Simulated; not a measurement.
# In3Se: further runs on a relaxed guess

Aim: for this structure of In3Se, see whether it has a gap, which orbitals make up the states near it and how charge is shared, tighten the relaxation, compute its phonons and see how the gap depends on the functional.

Method: DFT PBE, scalar-relativistic, plane waves, PAW, unless a step names another level.

2 further runs of the same task are left out: 1 that didn't finish, 1 set aside as unsound or not needed.

## Step 1: The system as given

The structure is cubic, space group Pm-3m (No. 221). The conventional cell has a = 4.788 Å, b = 4.788 Å, c = 4.788 Å, α = 90.00°, β = 90.00°, γ = 90.00°. Around In (site symmetry 4/mmm) lie 8 In at 3.39 Å and 4 Se at 3.39 Å. Se (site symmetry m-3m) has 12 In at 3.39 Å as nearest neighbours.

Coordinates:

```
CELL_PARAMETERS angstrom
4.78818 0.00000 0.00000
0.00000 4.78818 0.00000
0.00000 0.00000 4.78818
ATOMIC_POSITIONS crystal
In 0.00000 0.50000 0.50000
In 0.50000 0.00000 0.50000
In 0.50000 0.50000 0.00000
Se 0.00000 0.00000 0.00000
```

The cell was relaxed beforehand at this level, from a generated guess; it needn't be the stable form of this composition. At a tolerance of 0.05 Å it has space group Pm-3m (No. 221); it has 27.44 Å³/atom, an uncorrected energy of -0.12 eV/atom over the elements.

## Step 2: Bands, states and charges

File input.yaml:

```yaml
crystal:
  lattice:
    - [4.7881843397, 0.0, 0.0]
    - [0.0, 4.7881843397, 0.0]
    - [0.0, 0.0, 4.7881843397]
  atoms:
    - { symbol: In, position: [0.0, 0.5, 0.5] }
    - { symbol: In, position: [0.5, 0.0, 0.5] }
    - { symbol: In, position: [0.5, 0.5, 0.0] }
    - { symbol: Se, position: [0.0, 0.0, 0.0] }
basis:
  ecutwfc: 420
kpoints:
  mp_grid: { grid: [10, 10, 10] }
  band_path:
    path:
      - [[0.0, 0.0, 0.0], [0.0, 0.5, 0.0], [0.5, 0.5, 0.0], [0.0, 0.0, 0.0], [0.5, 0.5, 0.5], [0.0, 0.5, 0.0]]
      - [[0.5, 0.5, 0.5], [0.5, 0.5, 0.0]]
    npoints: 14
hamiltonian:
  xc: pbe
scf:
  occupations: { method: gaussian, width: 0.1 }
  n_extra_bands: 10
output:
  forces: true
  stress: true
  eigenvalues: true
  populations: true
  dos: { projected: true, de: 0.02, nscf_kmesh: { grid: [12, 12, 12] } }
  bader: true
```

Launch:

```sh
dft run input.yaml --threads 1 --pin off --max-ram 2560MiB --backend cpu --events-out ev --progress --plain --runs-dir out
```

What it wrote:

```text
Warning: RAYON_NUM_THREADS=1 ignored (pool sized by the plan → 1); use --threads N
scf.n_extra_bands = 10 over 28 filled bands (N_el = 55.0): the run solves 38 bands
Engine: dft, x86_64-unknown-linux-gnu
Pseudopotentials: kind: paw
Pseudopotential: In, paw, valence charge 13, recommended cutoff 420 eV (normal), In.paw
Pseudopotential: Se, paw, valence charge 16, recommended cutoff 420 eV (normal), Se.paw
Functional definition: PBE
  parameter kappa = 0.804
  parameter beta = 0.06672455060314922
  exchange = pbe_x(kappa = kappa, mu = beta*pi^2/3)
  correlation = pbe_c(beta = beta)
Crystal: 4 atoms, lattice volume = 109.777 Å³
Basis set: ecut = 420 eV, 2109 PW (Γ), exchange–correlation on 72×72×72 points (8 copies of the dense FFT grid, shifted against one another)
Bands: 38, of which v1, the nominal top of the filled ones, is band 28 counted from 1 (27 counted from 0)
Symmetry: 48 space group operations
Space group: Pm-3m (ITA 221), of the structure as read, at distance tolerance 4.8e-5 Å
k-points: 56 of 1000
Non-local potential: In, projectors of the file, l = 0: 2, l = 1: 2, l = 2: 2, l = 3: 2
Non-local potential: Se, projectors of the file, l = 0: 2, l = 1: 2, l = 2: 3, l = 3: 1
PAW form: soft (Blöchl's): semilocal exchange-correlation on the pseudo side does not see the compensation charge
PAW one-centre angular grid: In, 590 points (default); XC on 64 Gauss nodes
PAW one-centre angular grid: Se, 590 points (default); XC on 64 Gauss nodes
Initial density: superposition of atomic densities (neutral atoms: chi_scale 0, normalization atom), corrected by the library's trained network
Initial wavefunctions: pseudopotential atomic-orbital guess
Functional: x = pbe(κ = 0.804, μ = 0.2195149727645171), c = pbe(β = 0.06672455060314922)
SCF iter   1: F=—  HF=-22263.120171 eV  |F-HF|=—  |Δ(HF+E_count)|=         —  Δρ=1.53e-3  dr2=7.54e-3  ethr=1.77e-3  ⟨swp⟩=7.4  Hψ=9363  notcnv=0  defer=55
preconditioner: auto → Kerker (q_TF=auto, 2.431 Å⁻¹)  [metal: Δε(μ)=0.009 eV  Ē_g=15.987 eV  σ=0.100 eV  W_gap=0.05  n_scr=26 (ndim 8)  ℏωp=23.8 eV  f_vac=0.000  D(μ)=1.95/eV (n_scr^D=6)]
SCF iter   2: F=—  HF=-22263.116563 eV  |F-HF|=—  |Δ(HF+E_count)|=   3.61e-3  Δρ=8.79e-4  dr2=3.04e-3  ethr=1.37e-5  ⟨swp⟩=2.6  Hψ=3761  notcnv=0  defer=63
SCF iter   3: F=—  HF=-22263.116022 eV  |F-HF|=—  |Δ(HF+E_count)|=   5.41e-4  Δρ=5.01e-4  dr2=6.35e-4  ethr=5.53e-6  ⟨swp⟩=2.6  Hψ=3182  notcnv=0  defer=63
SCF iter   4: F=—  HF=-22263.115861 eV  |F-HF|=—  |Δ(HF+E_count)|=   1.61e-4  Δρ=2.34e-4  dr2=1.17e-4  ethr=1.15e-6  ⟨swp⟩=2.2  Hψ=2651  notcnv=0  defer=63
SCF iter   5: F=—  HF=-22263.115832 eV  |F-HF|=—  |Δ(HF+E_count)|=   2.99e-5  Δρ=6.08e-5  dr2=7.05e-6  ethr=2.12e-7  ⟨swp⟩=2.0  Hψ=3473  notcnv=0  defer=63
SCF iter   6: F=—  HF=-22263.115845 eV  |F-HF|=—  |Δ(HF+E_count)|=   1.35e-5  Δρ=3.99e-5  dr2=1.04e-6  ethr=1.28e-8  ⟨swp⟩=2.0  Hψ=3463  notcnv=0  defer=63
SCF iter   7: F=-22263.115845 eV  HF=-22263.115845 eV  |F-HF|=1.55e-8  |Δ(HF+E_count)|=   1.03e-8  Δρ=7.13e-6  dr2=7.63e-8  ethr=1.82e-10  ⟨swp⟩=8.4  Hψ=10736  notcnv=0
SCF 1 converged in 7 iterations: F = -22263.115845 eV  dr2 = 7.63e-8
NSCF: frozen V_eff on 86 k-points
NSCF: frozen V_eff on 84 k-points
SCF converged after 7 iterations
Free energy (F): -22263.115845 eV
Harris-Foulkes:  -22263.115845 eV  (|F-HF|=1.55e-8)
Internal energy: -22263.106356 eV  (E = F + TS)
E sigma→0 (E₀):  -22263.111101 eV
Entropy (-TS):   -0.009489 eV (-2.372 meV/atom)
Fermi energy:    9.038710 eV
--- Per-component energies (eV) ---
  E_band       = -484.327105
  E_kinetic    = 837.129377
  E_local      = -5745.992855  (includes V_loc(G=0)·N_el)
  E_nonlocal   = 502.684802
  E_hartree    = 2495.597780
  E_xc         = -751.788049
  E_vxc        = -397.031509  (∫ρ·V_xc dr)
  E_paw        = -14364.192735  (= ΣΔE_a)
  E_vpaw       = -672.294698  (= ΣTr[D̂ρ^β])
  E_aug_tail   = -0.000505  (compensation charges beyond the density's cutoff)
  E_ewald      = -5236.544170
  E_smearing   = -0.009489  (= −TS)
  E_closure    = -0.000000  (closes the sum)
  Σ components = -22263.115845   (vs F -22263.115845, Δ=0.00e0)
--- Forces (eV/Å), atoms counted from 1 ---
  atom   1  In     0.00000000     0.00000000     0.00000000
  atom   2  In     0.00000000    -0.00000000    -0.00000000
  atom   3  In     0.00000000    -0.00000000     0.00000000
  atom   4  Se    -0.00000000    -0.00000000    -0.00000000
  max |Σ_I F_I| component: 1.21e-28 eV/Å
--- Stress (GPa, compression-positive) ---
        0.001600      -0.000000      -0.000000
       -0.000000       0.001600       0.000000
        0.000000       0.000000       0.001600
  P = ⅓ Tr σ = 0.0016 GPa (0.016 kbar)
--- Band table (eV; the first three rows and the last of 56) ---
  k-point 0: bands = ["-38.5163", "-38.5163", "-38.5163", "-38.5162", "-38.5162", "-5.7412", "-5.7356", "-5.7356", "-5.7356", "-5.6128", "-5.6128", "-5.4790", "-5.4790", "-5.4790", "-5.4047", "-5.4047", "-5.3557", "-5.3050", "-5.3050", "-5.3050", "-3.7264", "1.8991", "5.7785", "5.7785", "5.7785", "6.8593", "6.8593", "10.2002", "10.2002", "10.2002", "13.2844", "13.2844", "13.2844", "14.3590", "15.9516", "15.9516", "15.9670", "15.9670"]
  k-point 1: bands = ["-38.5163", "-38.5163", "-38.5163", "-38.5162", "-38.5162", "-5.7340", "-5.7326", "-5.7265", "-5.7265", "-5.6117", "-5.6069", "-5.4806", "-5.4798", "-5.4798", "-5.4104", "-5.4045", "-5.3607", "-5.3163", "-5.3163", "-5.3050", "-3.7101", "1.8724", "5.3523", "5.8362", "5.8362", "6.9000", "7.3605", "10.1215", "10.1343", "10.1343", "12.8146", "13.0525", "13.0525", "14.6333", "16.0121", "16.0364", "16.4160", "16.4160"]
  k-point 2: bands = ["-38.5163", "-38.5163", "-38.5163", "-38.5162", "-38.5162", "-5.7297", "-5.7081", "-5.6999", "-5.6999", "-5.6086", "-5.5899", "-5.4849", "-5.4820", "-5.4820", "-5.4275", "-5.4041", "-5.3749", "-5.3481", "-5.3481", "-5.3050", "-3.6659", "1.7927", "4.7862", "6.0007", "6.0007", "7.0157", "7.9980", "9.9069", "9.9069", "10.1668", "11.9780", "12.7341", "12.7341", "15.2674", "16.0108", "16.1454", "16.4587", "16.4587"]
  k-point 55: bands = ["-38.5163", "-38.5163", "-38.5163", "-38.5162", "-38.5162", "-5.7369", "-5.6446", "-5.6446", "-5.6446", "-5.6171", "-5.6171", "-5.6171", "-5.4438", "-5.4438", "-5.4438", "-5.4429", "-5.4429", "-5.3421", "-5.3421", "-5.3421", "-3.1308", "4.7223", "4.7223", "4.7223", "4.8744", "4.8744", "4.8744", "5.8394", "12.0984", "12.0984", "12.0984", "17.0560", "17.0997", "17.0997", "17.4587", "17.4587", "17.4587", "19.4941"]
--- Löwdin populations: 4 sites ---
  site symbol       q [e]
     0     In     12.8940
     1     In     12.8940
     2     In     12.8940
     3     Se     16.2221
  spilling = 0.001741 (of n_electrons = 55.000000)
--- Bader charges: 4 sites ---
  site symbol  charge [e]  shift [e]
     0     In      0.2865     0.0000
     1     In      0.2865     0.0000
     2     In      0.2865     0.0000
     3     Se     -0.8594     0.0000
  estimated error of the sums over rays = 2.1e-4 e
```

Wall time 28 s (1 thread of Intel Xeon 6975P-C (Granite Rapids), shared host); peak memory 0.56 GiB.

Site by site:

| atom | Löwdin electrons | Bader charge (e) | Bader volume (Å³) |
| --- | --- | --- | --- |
| In1 | 12.89 | +0.29 | 26.3 |
| In2 | 12.89 | +0.29 | 26.3 |
| In3 | 12.89 | +0.29 | 26.3 |
| Se4 | 16.22 | -0.86 | 30.8 |

bands.tsv at the labelled points (eV, zero at the Fermi level; the bands nearest the Fermi level):

| point | band 24 | band 25 | band 26 | band 27 | band 28 | band 29 | band 30 | band 31 |
| --- | --- | --- | --- | --- | --- | --- | --- | --- |
| Γ | -3.26 | -3.26 | -2.18 | -2.18 | 1.16 | 1.16 | 1.16 | 4.25 |
| X | -2.44 | -2.44 | -1.62 | -1.03 | -0.07 | -0.07 | 1.43 | 3.76 |
| M | -5.69 | -1.94 | -0.82 | -0.66 | -0.66 | 1.43 | 1.81 | 1.81 |
| Γ | -3.26 | -3.26 | -2.18 | -2.18 | 1.16 | 1.16 | 1.16 | 4.25 |
| R | -4.32 | -4.16 | -4.16 | -4.16 | -3.20 | 3.06 | 3.06 | 3.06 |
| X | -2.44 | -2.44 | -1.62 | -1.03 | -0.07 | -0.07 | 1.43 | 3.76 |
| R | -4.32 | -4.16 | -4.16 | -4.16 | -3.20 | 3.06 | 3.06 | 3.06 |
| M | -5.69 | -1.94 | -0.82 | -0.66 | -0.66 | 1.43 | 1.81 | 1.81 |

States per cell in windows of 1 eV, from dos.tsv and pdos.tsv (zero at the Fermi level):

| from | to | total | In 5s | In 5p | Se 4p |
| --- | --- | --- | --- | --- | --- |
| -7 | -6 | 0.83 | 0.42 | 0.29 | 0.10 |
| -6 | -5 | 1.66 | 0.78 | 0.52 | 0.31 |
| -5 | -4 | 1.29 | 0.61 | 0.43 | 0.21 |
| -4 | -3 | 1.66 | 0.48 | 0.62 | 0.54 |
| -3 | -2 | 2.37 | 0.37 | 0.73 | 1.23 |
| -2 | -1 | 3.01 | 0.90 | 0.53 | 1.51 |
| -1 | 0 | 1.09 | 0.29 | 0.44 | 0.32 |
| 0 | 1 | 1.83 | 0.22 | 1.21 | 0.31 |
| 1 | 2 | 2.27 | 0.28 | 1.53 | 0.33 |
| 2 | 3 | 3.08 | 0.18 | 2.13 | 0.61 |
| 3 | 4 | 2.24 | 0.27 | 1.65 | 0.13 |
| 4 | 5 | 1.99 | 0.20 | 1.52 | 0.08 |
| 5 | 6 | 1.74 | 0.13 | 1.30 | 0.04 |

A further 43 or so states lie below the table's range.

## Step 3: A stricter relaxation, on the response runs' mesh and smearing

File input.yaml:

```yaml
crystal:
  lattice:
    - [4.7881843397, 0.0, 0.0]
    - [0.0, 4.7881843397, 0.0]
    - [0.0, 0.0, 4.7881843397]
  atoms:
    - { symbol: In, position: [0.0, 0.5, 0.5] }
    - { symbol: In, position: [0.5, 0.0, 0.5] }
    - { symbol: In, position: [0.5, 0.5, 0.0] }
    - { symbol: Se, position: [0.0, 0.0, 0.0] }
basis:
  ecutwfc: 420
kpoints:
  mp_grid: { grid: [10, 10, 10] }
hamiltonian:
  xc: pbe
scf:
  occupations: { method: fermi_dirac, width: 0.15 }
output:
  forces: true
  stress: true
  eigenvalues: true
relax:
  adjacent_minimum: "off"
  f_tol: 0.001
  max_steps: 60
  cell: { stress_tol: 0.01 }
```

Launch:

```sh
dft run input.yaml --threads 1 --pin off --max-ram 2560MiB --backend cpu --events-out ev --progress --plain --runs-dir out
```

What it wrote, shortened:

```text
Warning: RAYON_NUM_THREADS=1 ignored (pool sized by the plan → 1); use --threads N
band count auto-derived: 34 (N_el = 55.0; filled up to band 28; 33 by the electrons, moments and atoms)
[...]
[... 4 set-up lines as earlier in the session ...]
[...]
Crystal: 4 atoms, lattice volume = 109.777 Å³
[...]
--- Relaxed structure (1 steps of the walk, 1 accepted, 1 SCFs on fresh bases) ---
  F+E_penalty+E_count = -22263.16815083 eV   max|allowed force component| = 4.301e-29 eV/Å   (the final SCF, on the basis selected at the relaxed cell)
  cell:  # Å, volume = 109.7773 Å³
    - [4.7881843397, 0.0, 0.0]
    - [0.0, 4.7881843397, 0.0]
    - [0.0, 0.0, 4.7881843397]
  atoms:
    - { symbol: In, position: [0.0, 0.5, 0.5] }
    - { symbol: In, position: [0.5, 0.0, 0.5] }
    - { symbol: In, position: [0.5, 0.5, 0.0] }
    - { symbol: Se, position: [0.0, 0.0, 0.0] }
```

Run time: 14 s. Hardware: 1 thread of Intel Xeon 6975P-C (Granite Rapids), shared host; peak memory 0.5 GiB.

Relaxation path:

| step | E - E(step 1) (eV/cell) | largest force component (eV/Å) | pressure (GPa) | volume (Å³) |
| --- | --- | --- | --- | --- |
| 1 | 0.0000 | 0.0000 | 0.00 | 109.78 |
| 2 | 0.0000 | 0.0000 | 0.00 | 109.78 |

Step 1 is the start. Step 2 repeats the geometry before it on a plane-wave basis chosen anew for that cell, so its energy need not be comparable with the rows above.

|  | before | after | change |
| --- | --- | --- | --- |
| a (Å) | 4.788 | 4.788 | 0.0 % |
| b (Å) | 4.788 | 4.788 | 0.0 % |
| c (Å) | 4.788 | 4.788 | 0.0 % |
| volume (Å³/atom) | 27.44 | 27.44 | 0.0 % |
| shortest distance (Å) | 3.386 | 3.386 | 0.0 % |
| space group (0.01 Å) | Pm-3m | Pm-3m | same |

The run keeps the 48 symmetry operations of the start, so it could not have lowered the symmetry.

(Part 1 of 3 ends here.)
